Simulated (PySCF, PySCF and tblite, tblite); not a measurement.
# C4H9BO: a path driven as rotation about a bond, and NMR exchange, part 2 of 2

PySCF and tblite. Atoms count from 0.

### 11 Shieldings, saddle of leg 2: PBE0/pcSseg-1

What the job is given:

```
{"job": {"kind": "nmr", "xc": "PBE0", "basis": "pcSseg-1", "pop": false}, "charge": 0, "multiplicity": 1}
B      2.667880     0.155787    -0.577970
O      1.849430    -0.018872     0.408018
C      0.894337    -0.213353     1.309222
C     -0.386273    -0.451302     1.035832
C     -0.970567    -0.516303    -0.341842
C     -1.989416     0.601811    -0.566556
H      2.877985     1.250448    -0.984544
H      3.231274    -0.775416    -1.050477
H      1.257364    -0.167669     2.332085
H     -1.066437    -0.584669     1.861700
H     -1.467720    -1.481474    -0.478588
H     -0.171988    -0.438492    -1.082656
H     -2.417245     0.532124    -1.564072
H     -2.795396     0.533398     0.160948
H     -1.513225     1.573983    -0.461099
```

Standard output:

```text
coarse grid: 12096 points
cycle   1  E = -257.4399016648  dE =  7.024e-01  |g| = 5.706e-01  |ddm| = 3.240e+00
cycle   2  E = -257.3888229537  dE =  5.108e-02  |g| = 7.815e-01  |ddm| = 9.725e-01
cycle   3  E = -257.5047819723  dE = -1.160e-01  |g| = 8.787e-02  |ddm| = 6.198e-01
cycle   4  E = -257.5058131398  dE = -1.031e-03  |g| = 4.507e-02  |ddm| = 8.033e-02
cycle   5  E = -257.5062532649  dE = -4.401e-04  |g| = 1.368e-02  |ddm| = 4.435e-02
cycle   6  E = -257.5062982625  dE = -4.500e-05  |g| = 3.345e-03  |ddm| = 1.344e-02
cycle   7  E = -257.5063009122  dE = -2.650e-06  |g| = 4.940e-04  |ddm| = 2.656e-03
final grid: 115600 points
cycle   8  E = -257.5532714074  dE = -3.834e-05  |g| = 1.066e-02  |ddm| = 2.501e-02
cycle   9  E = -257.5532453160  dE =  2.609e-05  |g| = 1.588e-02  |ddm| = 1.666e-02
cycle  10  E = -257.5532939098  dE = -4.859e-05  |g| = 2.452e-03  |ddm| = 1.136e-02
cycle  11  E = -257.5532953438  dE = -1.434e-06  |g| = 3.066e-04  |ddm| = 2.173e-03
cycle  12  E = -257.5532953643  dE = -2.048e-08  |g| = 1.026e-04  |ddm| = 2.928e-04
cycle  13  E = -257.5532953662  dE = -1.933e-09  |g| = 3.886e-05  |ddm| = 1.047e-04
cycle  14  E = -257.5532953666  dE = -3.845e-10  |g| = 7.299e-06  |ddm| = 3.695e-05
converged SCF energy = -257.5532953666

GIAO shielding tensors (ppm)
atom      isotropic    diamagn.    paramagn.     s11        s22        s33       span
  0 B       61.820     195.067    -133.247     13.232     63.387    108.840     95.608
  1 O       68.239     398.621    -330.382   -152.948     91.923    265.741    418.689
  2 C       47.453     250.219    -202.766    -48.419     89.954    100.825    149.244
  3 C       75.185     258.725    -183.541    -21.618     95.594    151.578    173.196
  4 C      164.955     246.794     -81.839    148.204    169.468    177.193     28.990
  5 C      169.060     247.120     -78.060    156.808    164.204    186.167     29.359
  6 H       26.205      30.645      -4.441     25.369     25.996     27.249      1.880
  7 H       26.205      30.012      -3.807     25.369     25.782     27.462      2.093
  8 H       24.829      28.281      -3.452     21.597     24.438     28.452      6.855
  9 H       27.022      32.350      -5.329     25.155     26.509     29.400      4.245
 10 H       29.807      30.372      -0.565     25.014     28.039     36.368     11.354
 11 H       29.475      33.149      -3.675     24.863     29.449     34.112      9.249
 12 H       30.486      29.071       1.415     26.171     27.639     37.649     11.477
 13 H       30.657      29.487       1.170     26.704     28.827     36.439      9.736
 14 H       30.826      30.589       0.238     26.800     29.458     36.221      9.421
```

Wall time 12 s (1 thread of Arm Neoverse V1, shared host); peak memory 0.73 GiB.

Key values: HOMO -6.50 eV, LUMO -0.41 eV; dipole 1.18 D.

### 12 Single-point energy, saddle of leg 1: PBE0/pcSseg-1

What the job is given:

```
{"job": {"kind": "sp", "xc": "PBE0", "basis": "pcSseg-1", "pop": false}, "charge": 0, "multiplicity": 1}
B      2.784202    -0.034768    -0.462963
O      1.772378     0.528790     0.174325
C      0.955400    -0.054458     1.104787
C     -0.289715    -0.434257     0.862006
C     -0.973589    -0.328207    -0.464919
C     -2.187553     0.597612    -0.385583
H      3.358705     0.664798    -1.208500
H      3.089642    -1.163791    -0.299880
H      1.402926    -0.147935     2.088176
H     -0.874186    -0.837054     1.675633
H     -1.303843    -1.323426    -0.777405
H     -0.270098     0.048799    -1.208927
H     -2.685504     0.653165    -1.350708
H     -2.899837     0.231113     0.350698
H     -1.878927     1.599620    -0.096739
```

Standard output:

```text
coarse grid: 12096 points
cycle   1  E = -257.4589505496  dE =  6.288e-01  |g| = 5.619e-01  |ddm| = 3.239e+00
cycle   2  E = -257.3982716072  dE =  6.068e-02  |g| = 8.081e-01  |ddm| = 9.828e-01
cycle   3  E = -257.5225810841  dE = -1.243e-01  |g| = 9.419e-02  |ddm| = 6.225e-01
cycle   4  E = -257.5239688360  dE = -1.388e-03  |g| = 4.030e-02  |ddm| = 7.902e-02
cycle   5  E = -257.5243074092  dE = -3.386e-04  |g| = 1.477e-02  |ddm| = 4.088e-02
cycle   6  E = -257.5243596897  dE = -5.228e-05  |g| = 3.825e-03  |ddm| = 1.446e-02
cycle   7  E = -257.5243631317  dE = -3.442e-06  |g| = 5.411e-04  |ddm| = 3.003e-03
final grid: 115600 points
cycle   8  E = -257.5705774912  dE = -3.488e-05  |g| = 1.030e-02  |ddm| = 2.377e-02
cycle   9  E = -257.5705561113  dE =  2.138e-05  |g| = 1.501e-02  |ddm| = 1.559e-02
cycle  10  E = -257.5705986650  dE = -4.255e-05  |g| = 2.091e-03  |ddm| = 1.026e-02
cycle  11  E = -257.5705996769  dE = -1.012e-06  |g| = 2.827e-04  |ddm| = 1.852e-03
cycle  12  E = -257.5705996933  dE = -1.640e-08  |g| = 1.166e-04  |ddm| = 2.740e-04
cycle  13  E = -257.5705996961  dE = -2.781e-09  |g| = 3.534e-05  |ddm| = 1.056e-04
cycle  14  E = -257.5705996965  dE = -3.301e-10  |g| = 7.086e-06  |ddm| = 3.591e-05
converged SCF energy = -257.5705996965
```

It took 6.3 s on 1 thread of Arm Neoverse V1, shared host; peak memory 0.58 GiB.

Key values: HOMO -7.18 eV, LUMO -0.50 eV; dipole 1.36 D.

Single-point energy, minimum 1: PBE0/pcSseg-1:

What the job is given:

```
{"job": {"kind": "sp", "xc": "PBE0", "basis": "pcSseg-1", "pop": false}, "charge": 0, "multiplicity": 1}
B      2.496899    -0.039588    -0.465431
O      1.979080     0.435841     0.656768
C      0.983772    -0.108316     1.411437
C     -0.239099    -0.406444     0.995048
C     -0.767235    -0.228885    -0.393481
C     -2.085501     0.543816    -0.384653
H      3.305055     0.642903    -0.972396
H      2.197725    -1.092022    -0.908798
H      1.275894    -0.228919     2.448755
H     -0.943783    -0.782030     1.722758
H     -0.934770    -1.213179    -0.841536
H     -0.032400     0.296344    -1.007200
H     -2.464355     0.658839    -1.397426
H     -2.832956     0.018019     0.205668
H     -1.942529     1.532909     0.044626
```

Standard output:

```text
coarse grid: 12096 points
cycle   1  E = -257.4608400108  dE =  6.382e-01  |g| = 5.524e-01  |ddm| = 3.251e+00
cycle   2  E = -257.4078158327  dE =  5.302e-02  |g| = 7.784e-01  |ddm| = 9.733e-01
cycle   3  E = -257.5221983623  dE = -1.144e-01  |g| = 9.316e-02  |ddm| = 6.160e-01
cycle   4  E = -257.5235313146  dE = -1.333e-03  |g| = 4.084e-02  |ddm| = 8.067e-02
cycle   5  E = -257.5238838121  dE = -3.525e-04  |g| = 1.449e-02  |ddm| = 4.179e-02
cycle   6  E = -257.5239344808  dE = -5.067e-05  |g| = 3.681e-03  |ddm| = 1.426e-02
cycle   7  E = -257.5239376572  dE = -3.176e-06  |g| = 5.244e-04  |ddm| = 2.892e-03
final grid: 115600 points
cycle   8  E = -257.5709154760  dE = -3.443e-05  |g| = 1.076e-02  |ddm| = 2.417e-02
cycle   9  E = -257.5708903836  dE =  2.509e-05  |g| = 1.592e-02  |ddm| = 1.678e-02
cycle  10  E = -257.5709383149  dE = -4.793e-05  |g| = 2.200e-03  |ddm| = 1.121e-02
cycle  11  E = -257.5709394525  dE = -1.138e-06  |g| = 2.993e-04  |ddm| = 2.003e-03
cycle  12  E = -257.5709394705  dE = -1.799e-08  |g| = 1.261e-04  |ddm| = 2.864e-04
cycle  13  E = -257.5709394738  dE = -3.324e-09  |g| = 3.362e-05  |ddm| = 1.157e-04
cycle  14  E = -257.5709394741  dE = -2.992e-10  |g| = 7.992e-06  |ddm| = 3.471e-05
converged SCF energy = -257.5709394741
```

It took 6.3 s on 1 thread of Arm Neoverse V1, shared host; peak memory 0.58 GiB.

This run: HOMO -7.17 eV, LUMO -0.46 eV; dipole 1.48 D.

### 13 Barriers, rates and exchange

What the job is given:

```
{"job": {"smiles": "BO/C=C\\CC", "charge": 0, "mult": 1, "motion": "rotation", "what": "boronate", "atoms": [0, 1], "drives": [{"terms": [["t", [6, 0, 1, 2], 0.5], ["t", [7, 0, 1, 2], 0.5]], "by": 180, "n": 12}], "study": "path", "level": {"kind": "nmr", "xc": "PBE0", "basis": "pcSseg-1"}, "fields": [100, 200, 500], "first": 5, "seed": 486, "refine": {"xc": "B3LYP", "basis": "def2-SVP"}, "kind": "path"}, "charge": 0, "multiplicity": 1}
B      3.032596     0.081038    -0.228894
O      1.713970    -0.070124    -0.226012
C      0.969311    -0.378411     0.870803
C     -0.348967    -0.522136     0.817709
C     -1.175891    -0.354476    -0.416806
C     -2.260579     0.703168    -0.216719
H      3.507148     0.349218    -1.265750
H      3.682247    -0.046463     0.749744
H      1.523364    -0.505029     1.796556
H     -0.878582    -0.764623     1.727101
H     -1.651222    -1.309848    -0.659065
H     -0.528455    -0.073952    -1.247929
H     -2.861792     0.804183    -1.117144
H     -2.916014     0.427810     0.606968
H     -1.811547     1.667635     0.009160
```

Standard output:

```text
stationary points (kcal/mol above the start)
  n  kind          group   xTB      DFT    lowest mode
  0  minimum      C1       0.00     0.00      43.0
  1  saddle       C1       1.97     2.84     -80.4
  2  intermediate C1       1.13     2.42      58.9
  3  saddle       C1       9.31    13.74    -297.3
  4  minimum      C1       0.00     0.00      43.3

GFN2-xTB energies: T/K, barrier G, reaction G (kcal/mol), k forward, k back (1/s)
 150.00     8.20    -0.00       7.01       6.94
 200.00     8.18    -0.00   9.53e+03   9.45e+03
 250.00     8.17    -0.00   7.48e+05   7.43e+05
 298.15     8.17    -0.00   1.27e+07   1.27e+07
 350.00     8.18    -0.00   1.14e+08   1.13e+08
 400.00     8.20    -0.00   5.52e+08   5.51e+08
 500.00     8.27    -0.00   5.06e+09   5.06e+09

PBE0/pcSseg-1 + D3(BJ) energies: T/K, barrier G, reaction G (kcal/mol), k forward, k back (1/s)
 150.00    12.64    -0.00   2.41e-06   2.38e-06
 200.00    12.62    -0.00      0.135      0.134
 250.00    12.61    -0.00         99       98.4
 298.15    12.61    -0.00   7.13e+03    7.1e+03
 350.00    12.62    -0.00   1.93e+05   1.93e+05
 400.00    12.64    -0.00   2.08e+06   2.08e+06
 500.00    12.70    -0.00   5.85e+07   5.84e+07
```

Barriers by level (kcal/mol; entropies in cal/(mol K)). Zero-point and thermal terms come from xTB in every row. ΔG‡ leaves symmetry out; the rate counts equivalent paths (a factor of 2) and all 2 saddles; effective ΔG‡, where given, is the barrier that would give that rate by Eyring's equation alone:

| level | ΔE‡ | with zero-point | ΔH‡ | ΔS‡ | ΔG‡ (298 K) | ΔE of reaction | k at 298 K (1/s) | effective ΔG‡ |
| --- | --- | --- | --- | --- | --- | --- | --- | --- |
| GFN2-xTB | 9.31 | 8.26 | 8.21 | 0.1 | 8.17 | 0.00 | 1.3e+07 | 7.76 |
| PBE0/pcSseg-1 + D3(BJ) | 13.74 | 12.70 | 12.65 | 0.1 | 12.61 | 0.00 | 7.1e+03 | 12.20 |

Sites that the driver pairs across this motion, and where their lines would merge (no couplings; faster rotations or exchange between molecules can average them sooner):

| nucleus | sites: shielding (ppm) | proton frequency (MHz) | spread (Hz) | coalescence (K) | lines at 298 K |
| --- | --- | --- | --- | --- | --- |
| 1H | H6: 26.67; H7: 26.33 | 100 | 34 | 247 | 1 |
| 1H | H6: 26.67; H7: 26.33 | 200 | 67 | 254 | 1 |
| 1H | H6: 26.67; H7: 26.33 | 500 | 168 | 263 | 1 |

### 14 Outcome

This closing draws on all 2 parts.

| quantity | value |
| --- | --- |
| barrier (PBE0/pcSseg-1 + D3(BJ)) | ΔE‡ 13.7, ΔG‡(298 K) 12.6 kcal/mol |
| barrier (GFN2-xTB) | ΔE‡ 9.3 kcal/mol |
| rate at 298 K | 7.1e+03 s⁻¹ |
| end of the path | the start, renumbered or mirrored |
| coalescence of 1H H6 | 263 K at 500 MHz |
| stages that failed or stayed incomplete | 2 |

**Reading.** The barrier is 13.7 kcal/mol at the DFT level (xTB: 9.3); with thermal terms and the count of paths the DFT value gives a rate of 7.1e+03 s⁻¹ at 298 K. An error of 1.4 kcal/mol changes that rate tenfold. The 1H lines of H6 and its partners, 168 Hz apart at 500 MHz, merge at 263 K, so by this path alone the exchange at 298 K is fast for them; other paths were not followed. It was not proven that each saddle links the two ends. The DFT refinement failed, so xTB geometries stand.
